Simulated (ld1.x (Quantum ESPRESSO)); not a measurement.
# Erbium: generating and testing a TM potential, part 2 of 2

Do these settings give a usable potential? It is generated, then checked for transferability, scattering, ghosts and hardness.

ld1.x (Quantum ESPRESSO) 7.5; LDA (PW92), scalar-relativistic. The steps go on from the part before.

## 3. Configuration tests

Contents of Er.test.in:

```
 &input
   title='Er', zed=68., rel=1, dft='PW', iswitch=2,
   config='[Xe] 4f12 5d0 6s2 6p0'
 /
 &test
   file_pseudo='Er.UPF', nconf=10,
   configts(1)='4f12 5d0 6s2 6p0',
   configts(2)='4f12 5d0 6s1 6p0',
   configts(3)='4f12 5d0 6s0 6p0',
   configts(4)='4f11 5d0 6s0 6p0',
   configts(5)='4f12 5d0.5 6s1.5 6p0',
   configts(6)='4f10 5d0 6s0 6p0',
   configts(7)='4f11 5d1 6s1 6p0',
   configts(8)='4f12 5d1 6s0 6p0',
   configts(9)='4f12 5d0 6s2 6p0', lsdts(9)=1,
   configts(10)='4f12 5d0 6s1 6p0', lsdts(10)=1
 /
```

Run with:

```sh
$ ld1.x < Er.test.in > Er.test.out
```

Er.test.out, the pseudopotential blocks, each with the warnings that came before it:

```text
     ---------------------- Testing the pseudopotential ----------------------

     Er
     scalar relativistic calculation

     atomic number is 68.00   valence charge is 14.00
     dft =PW   lsd =0 sic =0 latt =0  beta=0.20 tr2=1.0E-14
     mesh =1267 r(mesh) = 100.03222 xmin = -7.00 dx = 0.01250

     n l     nl             e AE (Ry)        e PS (Ry)    De AE-PS (Ry)
     4 3     4F   1(12.00)       -0.24675       -0.24662       -0.00012
     3 2     5D   1( 0.00)       -0.07925       -0.07925       -0.00000
     1 0     6S   1( 2.00)       -0.29294       -0.29294        0.00000
     2 1     6P   1( 0.00)       -0.08688       -0.08688       -0.00000

     eps = 3.9E-15  iter = 10

     Etot =  -26156.218164 Ry,  -13078.109082 Ha, -355873.477592 eV
     Etotps =  -268.366859 Ry,    -134.183429 Ha,   -3651.317123 eV

     Ekin =     480.326379 Ry,     240.163190 Ha,    6535.173316 eV
     Encl =    -486.968991 Ry,    -243.484496 Ha,   -6625.550653 eV
     Ehrt =     177.163310 Ry,      88.581655 Ha,    2410.429635 eV
     Ecxc =    -134.276190 Ry,     -67.138095 Ha,   -1826.920629 eV
     (Ecc =     -90.178464 Ry,     -45.089232 Ha,   -1226.940501 eV)
     Epseu=    -304.611368 Ry,    -152.305684 Ha,   -4144.448792 eV

     ---------------------- End of pseudopotential test ----------------------

     ---------------------- Testing the pseudopotential ----------------------

     Er
     scalar relativistic calculation

     atomic number is 68.00   valence charge is 14.00
     dft =PW   lsd =0 sic =0 latt =0  beta=0.20 tr2=1.0E-14
     mesh =1267 r(mesh) = 100.03222 xmin = -7.00 dx = 0.01250

     n l     nl             e AE (Ry)        e PS (Ry)    De AE-PS (Ry)
     4 3     4F   1(12.00)       -0.73681       -0.73333       -0.00348
     3 2     5D   1( 0.00)       -0.51023       -0.51061        0.00038
     1 0     6S   1( 1.00)       -0.68584       -0.68666        0.00082
     2 1     6P   1( 0.00)       -0.41302       -0.41361        0.00059

     eps = 1.1E-15  iter = 11

     Etot =  -26155.733148 Ry,  -13077.866574 Ha, -355866.878623 eV
     Etotps =  -267.881499 Ry,    -133.940749 Ha,   -3644.713466 eV
     dEtot_ae =       0.485015 Ry
     dEtot_ps =       0.485360 Ry,   Delta E=      -0.000345 Ry

     Ekin =     480.713655 Ry,     240.356828 Ha,    6540.442474 eV
     Encl =    -480.232641 Ry,    -240.116320 Ha,   -6533.897938 eV
     Ehrt =     170.662406 Ry,      85.331203 Ha,    2321.980328 eV
     Ecxc =    -133.980662 Ry,     -66.990331 Ha,   -1822.899770 eV
     (Ecc =     -90.178464 Ry,     -45.089232 Ha,   -1226.940501 eV)
     Epseu=    -305.044258 Ry,    -152.522129 Ha,   -4150.338560 eV

     ---------------------- End of pseudopotential test ----------------------

     Warning: n=1, l=0 expected 0 nodes, found 1
     Warning: n=2, l=1 expected 0 nodes, found 1
     ---------------------- Testing the pseudopotential ----------------------

     Er
     scalar relativistic calculation

     atomic number is 68.00   valence charge is 14.00
     dft =PW   lsd =0 sic =0 latt =0  beta=0.20 tr2=1.0E-14
     mesh =1267 r(mesh) = 100.03222 xmin = -7.00 dx = 0.01250

     n l     nl             e AE (Ry)        e PS (Ry)    De AE-PS (Ry)
     4 3     4F   1(12.00)       -1.30493       -1.30995        0.00502  !
     3 2     5D   1( 0.00)       -1.00410       -1.01510        0.01100  !
     1 0     6S   1( 0.00)       -1.09403       -1.21583        0.12181  !
     2 1     6P   1( 0.00)       -0.74535       -0.90400        0.15865  !

     eps = 7.6E-16  iter =  9

     Etot =  -26154.839323 Ry,  -13077.419661 Ha, -355854.717506 eV
     Etotps =  -266.982592 Ry,    -133.491296 Ha,   -3632.483215 eV
     dEtot_ae =       1.378841 Ry
     dEtot_ps =       1.384267 Ry,   Delta E=      -0.005426 Ry

     Ekin =     481.447086 Ry,     240.723543 Ha,    6550.421306 eV
     Encl =    -472.250321 Ry,    -236.125160 Ha,   -6425.292938 eV
     Ehrt =     163.476829 Ry,      81.738414 Ha,    2224.215563 eV
     Ecxc =    -133.666795 Ry,     -66.833397 Ha,   -1818.629391 eV
     (Ecc =     -90.178464 Ry,     -45.089232 Ha,   -1226.940501 eV)
     Epseu=    -305.989391 Ry,    -152.994696 Ha,   -4163.197755 eV

     ---------------------- End of pseudopotential test ----------------------

     Warning: n=4, l=3 expected 0 nodes, found 1
     ---------------------- Testing the pseudopotential ----------------------

     Er
     scalar relativistic calculation

     atomic number is 68.00   valence charge is 14.00
     dft =PW   lsd =0 sic =0 latt =0  beta=0.20 tr2=1.0E-14
     mesh =1267 r(mesh) = 100.03222 xmin = -7.00 dx = 0.01250

     n l     nl             e AE (Ry)        e PS (Ry)    De AE-PS (Ry)
     4 3     4F   1(11.00)       -2.63071       -2.83739        0.20668  !
     3 2     5D   1( 0.00)       -1.85230       -1.91492        0.06262  !
     1 0     6S   1( 0.00)       -1.73864       -1.73864        0.00000
     2 1     6P   1( 0.00)       -1.29035       -1.29035        0.00000

     eps = 9.5E-15  iter =  7

     Etot =  -26152.887813 Ry,  -13076.443907 Ha, -355828.165869 eV
     Etotps =  -264.938239 Ry,    -132.469119 Ha,   -3604.668371 eV
     dEtot_ae =       3.330350 Ry
     dEtot_ps =       3.428620 Ry,   Delta E=      -0.098270 Ry

     Ekin =     468.736380 Ry,     234.368190 Ha,    6377.483348 eV
     Encl =    -447.539775 Ry,    -223.769888 Ha,   -6089.088844 eV
     Ehrt =     145.751743 Ry,      72.875872 Ha,    1983.053489 eV
     Ecxc =    -131.690988 Ry,     -65.845494 Ha,   -1791.747175 eV
     (Ecc =     -90.178464 Ry,     -45.089232 Ha,   -1226.940501 eV)
     Epseu=    -300.195598 Ry,    -150.097799 Ha,   -4084.369188 eV

     ---------------------- End of pseudopotential test ----------------------

     ---------------------- Testing the pseudopotential ----------------------

     Er
     scalar relativistic calculation

     atomic number is 68.00   valence charge is 14.00
     dft =PW   lsd =0 sic =0 latt =0  beta=0.20 tr2=1.0E-14
     mesh =1267 r(mesh) = 100.03222 xmin = -7.00 dx = 0.01250

     n l     nl             e AE (Ry)        e PS (Ry)    De AE-PS (Ry)
     4 3     4F   1(12.00)       -0.22106       -0.21649       -0.00457
     3 2     5D   1( 0.50)       -0.06953       -0.06932       -0.00021
     1 0     6S   1( 1.50)       -0.28727       -0.28753        0.00026
     2 1     6P   1( 0.00)       -0.08769       -0.08802        0.00033

     eps = 9.5E-15  iter = 13

     Etot =  -26156.110305 Ry,  -13078.055153 Ha, -355872.010103 eV
     Etotps =  -268.258782 Ry,    -134.129391 Ha,   -3649.846671 eV
     dEtot_ae =       0.107858 Ry
     dEtot_ps =       0.108076 Ry,   Delta E=      -0.000218 Ry

     Ekin =     480.347631 Ry,     240.173816 Ha,    6535.462462 eV
     Encl =    -487.403354 Ry,    -243.701677 Ha,   -6631.460466 eV
     Ehrt =     177.532644 Ry,      88.766322 Ha,    2415.454676 eV
     Ecxc =    -134.307175 Ry,     -67.153587 Ha,   -1827.342205 eV
     (Ecc =     -90.178464 Ry,     -45.089232 Ha,   -1226.940501 eV)
     Epseu=    -304.428529 Ry,    -152.214264 Ha,   -4141.961138 eV

     ---------------------- End of pseudopotential test ----------------------

     Warning: n=3, l=2 expected 0 nodes, found 1
     ---------------------- Testing the pseudopotential ----------------------

     Er
     scalar relativistic calculation

     atomic number is 68.00   valence charge is 14.00
     dft =PW   lsd =0 sic =0 latt =0  beta=0.20 tr2=1.0E-14
     mesh =1267 r(mesh) = 100.03222 xmin = -7.00 dx = 0.01250

     n l     nl             e AE (Ry)        e PS (Ry)    De AE-PS (Ry)
     4 3     4F   1(10.00)       -4.15795       -4.66793        0.50998  !
     3 2     5D   1( 0.00)       -2.82351       -2.95574        0.13223  !
     1 0     6S   1( 0.00)       -2.46542       -2.46542        0.00000
     2 1     6P   1( 0.00)       -1.92504       -1.92504        0.00000

     eps = 8.4E-15  iter =  7

     Etot =  -26149.505379 Ry,  -13074.752690 Ha, -355782.145507 eV
     Etotps =  -261.207515 Ry,    -130.603758 Ha,   -3553.909292 eV
     dEtot_ae =       6.712784 Ry
     dEtot_ps =       7.159344 Ry,   Delta E=      -0.446559 Ry

     Ekin =     449.393212 Ry,     224.696606 Ha,    6114.306129 eV
     Encl =    -417.661688 Ry,    -208.830844 Ha,   -5682.576762 eV
     Ehrt =     126.321452 Ry,      63.160726 Ha,    1718.690916 eV
     Ecxc =    -129.156930 Ry,     -64.578465 Ha,   -1757.269549 eV
     (Ecc =     -90.178464 Ry,     -45.089232 Ha,   -1226.940501 eV)
     Epseu=    -290.103561 Ry,    -145.051781 Ha,   -3947.060026 eV

     ---------------------- End of pseudopotential test ----------------------

     BEWARE! Errors in PS-KS equations
     ---------------------- Testing the pseudopotential ----------------------

     Er
     scalar relativistic calculation

     atomic number is 68.00   valence charge is 14.00
     dft =PW   lsd =0 sic =0 latt =0  beta=0.20 tr2=1.0E-14
     mesh =1267 r(mesh) = 100.03222 xmin = -7.00 dx = 0.01250

     n l     nl             e AE (Ry)        e PS (Ry)    De AE-PS (Ry)
     4 3     4F   1(11.00)       -1.20098       -1.92232        0.72133  !
     3 2     5D   1( 1.00)       -0.61629       -1.16161        0.54531  !
     1 0     6S   1( 1.00)       -0.74036       -0.74036        0.00000
     2 1     6P   1( 0.00)       -0.44441       -0.44441        0.00000

     eps = 9.0E-15  iter = 24

     Etot =  -26155.330587 Ry,  -13077.665293 Ha, -355861.401495 eV
     Etotps =  -267.207965 Ry,    -133.603983 Ha,   -3635.549573 eV
     dEtot_ae =       0.887577 Ry
     dEtot_ps =       1.158894 Ry,   Delta E=      -0.271317 Ry

     Ekin =     468.230995 Ry,     234.115498 Ha,    6370.607233 eV
     Encl =    -460.692943 Ry,    -230.346471 Ha,   -6268.046801 eV
     Ehrt =     156.247573 Ry,      78.123787 Ha,    2125.856530 eV
     Ecxc =    -132.438541 Ry,     -66.219271 Ha,   -1801.918152 eV
     (Ecc =     -90.178464 Ry,     -45.089232 Ha,   -1226.940501 eV)
     Epseu=    -298.555049 Ry,    -149.277525 Ha,   -4062.048383 eV

     ---------------------- End of pseudopotential test ----------------------

     ---------------------- Testing the pseudopotential ----------------------

     Er
     scalar relativistic calculation

     atomic number is 68.00   valence charge is 14.00
     dft =PW   lsd =0 sic =0 latt =0  beta=0.20 tr2=1.0E-14
     mesh =1267 r(mesh) = 100.03222 xmin = -7.00 dx = 0.01250

     n l     nl             e AE (Ry)        e PS (Ry)    De AE-PS (Ry)
     4 3     4F   1(12.00)       -0.62274       -0.60782       -0.01492  !
     3 2     5D   1( 1.00)       -0.43662       -0.43625       -0.00037
     1 0     6S   1( 0.00)       -0.63305       -0.63448        0.00143
     2 1     6P   1( 0.00)       -0.37615       -0.37790        0.00174

     eps = 9.1E-16  iter =  9

     Etot =  -26155.546485 Ry,  -13077.773242 Ha, -355864.338934 eV
     Etotps =  -267.693557 Ry,    -133.846779 Ha,   -3642.156391 eV
     dEtot_ae =       0.671679 Ry
     dEtot_ps =       0.673301 Ry,   Delta E=      -0.001622 Ry

     Ekin =     480.714564 Ry,     240.357282 Ha,    6540.454842 eV
     Encl =    -482.035574 Ry,    -241.017787 Ha,   -6558.428090 eV
     Ehrt =     172.233249 Ry,      86.116625 Ha,    2343.352732 eV
     Ecxc =    -134.126095 Ry,     -67.063047 Ha,   -1824.878485 eV
     (Ecc =     -90.178464 Ry,     -45.089232 Ha,   -1226.940501 eV)
     Epseu=    -304.479702 Ry,    -152.239851 Ha,   -4142.657390 eV

     ---------------------- End of pseudopotential test ----------------------

     ---------------------- Testing the pseudopotential ----------------------

     Er
     scalar relativistic calculation

     atomic number is 68.00   valence charge is 14.00
     dft =PW   lsd =1 sic =0 latt =0  beta=0.20 tr2=1.0E-14
     mesh =1267 r(mesh) = 100.03222 xmin = -7.00 dx = 0.01250

     n l     nl             e AE (Ry)        e PS (Ry)    De AE-PS (Ry)
     4 3     4F   1( 7.00)       -0.29687       -0.29932        0.00245
     3 2     5D   1( 0.00)       -0.08342       -0.08315       -0.00027
     1 0     6S   1( 1.00)       -0.29487       -0.29405       -0.00081
     2 1     6P   1( 0.00)       -0.08756       -0.08716       -0.00039
     4 3     4F   2( 5.00)       -0.19041       -0.18597       -0.00444
     3 2     5D   2( 0.00)       -0.07528       -0.07547        0.00019
     1 0     6S   2( 1.00)       -0.29110       -0.29202        0.00092
     2 1     6P   2( 0.00)       -0.08627       -0.08670        0.00043

     eps = 2.4E-15  iter = 15

     Etot =  -26156.271441 Ry,  -13078.135721 Ha, -355874.202469 eV
     Etotps =  -268.423552 Ry,    -134.211776 Ha,   -3652.088480 eV
     dEtot_ae =      -0.053277 Ry
     dEtot_ps =      -0.056694 Ry,   Delta E=       0.003416 Ry

     Ekin =     480.477368 Ry,     240.238684 Ha,    6537.227628 eV
     Encl =    -487.036804 Ry,    -243.518402 Ha,   -6626.473290 eV
     Ehrt =     177.202349 Ry,      88.601175 Ha,    2410.960784 eV
     Ecxc =    -134.344464 Ry,     -67.172232 Ha,   -1827.849546 eV
     (Ecc =     -90.178464 Ry,     -45.089232 Ha,   -1226.940501 eV)
     Epseu=    -304.722003 Ry,    -152.361001 Ha,   -4145.954056 eV

     ---------------------- End of pseudopotential test ----------------------

     ---------------------- Testing the pseudopotential ----------------------

     Er
     scalar relativistic calculation

     atomic number is 68.00   valence charge is 14.00
     dft =PW   lsd =1 sic =0 latt =0  beta=0.20 tr2=1.0E-14
     mesh =1267 r(mesh) = 100.03222 xmin = -7.00 dx = 0.01250

     n l     nl             e AE (Ry)        e PS (Ry)    De AE-PS (Ry)
     4 3     4F   1( 7.00)       -0.78374       -0.78322       -0.00053
     3 2     5D   1( 0.00)       -0.53029       -0.53137        0.00108
     1 0     6S   1( 1.00)       -0.70974       -0.70970       -0.00004
     2 1     6P   1( 0.00)       -0.43127       -0.43144        0.00018
     4 3     4F   2( 5.00)       -0.67478       -0.66841       -0.00638  !
     3 2     5D   2( 0.00)       -0.47824       -0.47909        0.00085
     1 0     6S   2( 0.00)       -0.64702       -0.64999        0.00297
     2 1     6P   2( 0.00)       -0.38096       -0.38294        0.00198

     eps = 9.3E-15  iter = 15

     Etot =  -26155.802921 Ry,  -13077.901461 Ha, -355867.827930 eV
     Etotps =  -267.953452 Ry,    -133.976726 Ha,   -3645.692443 eV
     dEtot_ae =       0.415243 Ry
     dEtot_ps =       0.413406 Ry,   Delta E=       0.001836 Ry

     Ekin =     480.874684 Ry,     240.437342 Ha,    6542.633380 eV
     Encl =    -480.350839 Ry,    -240.175420 Ha,   -6535.506108 eV
     Ehrt =     170.743822 Ry,      85.371911 Ha,    2323.088048 eV
     Ecxc =    -134.066971 Ry,     -67.033486 Ha,   -1824.074065 eV
     (Ecc =     -90.178464 Ry,     -45.089232 Ha,   -1226.940501 eV)
     Epseu=    -305.154148 Ry,    -152.577074 Ha,   -4151.833697 eV

     ---------------------- End of pseudopotential test ----------------------
```

1 test gave no usable energy difference (4f11 5d1 6s1 6p0).

Energies count from the reference configuration 4f12 5d0 6s2 6p0; the error is all-electron less pseudo. Spin-polarised rows fill open shells by Hund's rule and count from the unpolarised reference. A star marks tests that logged a warning.

| valence configuration | charge | ΔE all-electron (eV) | error AE − PS (meV) |
| --- | --- | --- | --- |
| 4f12 5d0 6s1 6p0 | +1 | 6.599 | -4.7 |
| 4f12 5d0 6s0 6p0 * | +2 | 18.760 | -74 |
| 4f11 5d0 6s0 6p0 * | +3 | 45.312 | -1337 |
| 4f12 5d0.5 6s1.5 6p0 | 0 | 1.467 | -3.0 |
| 4f10 5d0 6s0 6p0 * | +4 | 91.332 | -6076 |
| 4f12 5d1 6s0 6p0 | +1 | 9.139 | -22 |
| 4f12 5d0 6s2 6p0 (spin-polarised) | 0 | -0.725 | +46 |
| 4f12 5d0 6s1 6p0 (spin-polarised) | +1 | 5.650 | +25 |

## 4. Scattering by logarithmic derivatives

Taken from the files of the generation run. The phase is arctan(r·u′/u) with u = r·R, unwrapped, with energies in Ry. A pole is an energy at which the radial function vanishes at the test radius. The pseudo phase is shifted by a multiple of π to meet the all-electron one at the reference energy. Levels narrower than the energy grid can be missing from the poles. The last column is the largest difference on the grid between −1 and +1 Ry.

| channel | radius (bohr) | reference (Ry) | poles AE | poles PS | window around the reference with phases within 0.05 rad (Ry) | largest difference near zero (rad) |
| --- | --- | --- | --- | --- | --- | --- |
| s | 3.76 | -0.29 | 0.61, 4.87 | 0.46, 1.26 | below 0.5 | 2.288 |
| p | 3.76 | -0.09 | -1.93, 1.46 | 1.03, 3.33 | -1.8 to 0.3 | 0.081 |
| d | 3.76 | -0.08 | 0.24, 3.10 | 0.25, 3.27 | below 1.2 | 0.012 |
| f | 3.76 | -0.25 | -0.25, 2.17 | -0.25, 2.19 | below 3.3 | 0.011 |

Phases (rad) along the scan:

| E (Ry) | s AE | s PS | p AE | p PS |
| --- | --- | --- | --- | --- |
| -2.00 | 1.348 | 1.347 | 1.201 | -1.774 |
| -1.52 | 1.297 | 1.295 | -1.792 | -1.809 |
| -1.04 | 1.185 | 1.182 | -1.858 | -1.867 |
| -0.56 | 0.724 | 0.719 | -1.987 | -1.993 |
| -0.08 | -1.127 | -1.133 | -2.468 | -2.468 |
| 0.40 | -1.508 | -1.543 | -4.121 | -4.181 |
| 0.88 | -1.631 | -3.920 | -4.561 | -4.642 |
| 1.36 | -1.730 | -4.739 | -4.694 | -4.878 |
| 1.84 | -1.885 | -4.838 | -4.774 | -6.553 |
| 2.32 | -2.488 | -4.962 | -4.854 | -7.661 |
| 2.80 | -4.155 | -5.329 | -4.989 | -7.788 |
| 3.28 | -4.500 | -7.043 | -5.497 | -7.848 |
| 3.76 | -4.607 | -7.593 | -7.261 | -7.893 |
| 4.24 | -4.663 | -7.726 | -7.636 | -7.939 |
| 4.72 | -4.702 | -7.789 | -7.743 | -7.999 |

## 5. Cutoff and ghost test in a Bessel basis

This step uses the generator's waves and projectors in a separate script. Basis: spherical Bessel functions vanishing at 20 bohr, q² up to the cutoff; potential fixed at the reference.

All-electron valence levels (Ry): 6s -0.2929, 6p -0.0869, 5d -0.0793, 4f -0.2467. The lowest levels of each channel (Ry) by cutoff; the last column sums, over occupied levels, occupation times the distance from the level at 400 Ry. A positive value at high cutoff is not a bound level.

| cutoff (Ry) | s #1 | s #2 | p #1 | p #2 | d #1 | f #1 | Σ f·Δε (mRy) |
| --- | --- | --- | --- | --- | --- | --- | --- |
| 8 | -6.4230 | -0.2922 | -0.5144 | -0.0824 | -0.0506 | 0.0991 | 4136.0 |
| 15 | -9.0274 | -0.2929 | -2.3277 | -0.0867 | -0.0785 | 0.0991 | 4134.6 |
| 25 | -10.1397 | -0.2929 | -3.1260 | -0.0868 | -0.0792 | 0.0991 | 4134.4 |
| 40 | -10.4797 | -0.2929 | -3.4449 | -0.0868 | -0.0793 | 0.0991 | 4134.4 |
| 55 | -10.5111 | -0.2929 | -3.4916 | -0.0868 | -0.0793 | 0.0991 | 4134.4 |
| 90 | -10.5149 | -0.2929 | -3.4989 | -0.0868 | -0.0793 | 0.0991 | 4134.4 |
| 120 | -10.5150 | -0.2929 | -3.4990 | -0.0868 | -0.0793 | 0.0991 | 4134.4 |
| 180 | -10.5150 | -0.2929 | -3.4990 | -0.0868 | -0.0793 | 0.0991 | 4134.1 |
| 260 | -10.5150 | -0.2929 | -3.4990 | -0.0868 | -0.0793 | -0.0647 | 2168.6 |
| 400 | -10.5150 | -0.2929 | -3.4990 | -0.0868 | -0.0793 | -0.2454 | 0.0 |

The sum stays within 10 mRy only somewhere over 300 Ry and within 1 mRy only somewhere over 300 Ry. The sum leaves out empty levels, which can need more. Ghost test: ghost states, bound below the all-electron valence or empty levels of the same l: s at -143.1 eV, p at -47.6 eV.

## 6. What came out

The summary covers parts 1 to 2.

```
                                                quantity                                                                              value
               cutoffs for 10 and 1 mRy, occupied levels                                                        over 300 Ry and over 300 Ry
                                            bound ghosts                                                    s at -143.06 eV, p at -47.61 eV
         largest test error (AE − PS), unpolarised tests  -6076 meV, for 4f10 5d0 6s0 6p0 (one of 4 tests with a warning) (1 test unsolved)
largest phase difference near zero energy, channels read                                                                          2.288 rad
```

In words: A bound ghost (s, p) makes it unfit for use: electrons can fall into a state that the atom doesn't have. The worst unpolarised test, 4f10 5d0 6s0 6p0, is off by 6076 meV on 91.3 eV; by total energies transferability rates as poor. That test lies far up in energy; among those under 40 eV, nearer to bonding, the largest error is 74 meV. Of the tests 1 gave no usable energy difference, which is a warning in itself. By its cutoff, over 300 Ry for the looser tolerance, it is very hard. The slowest occupied level is 4f: taken alone it needs over 300 Ry to come within 1 mRy, against 8 Ry for 6s. Of the channels read, s scatters worst near zero energy, by up to 2.29 rad. In the s channel the atom's pole at 4.87 Ry sits lower, at 1.26 Ry, in the pseudo curve.

Run time: the calculation behind this took 2.9 s of wall time on one thread of Arm Neoverse V1. The machine was shared with other jobs.
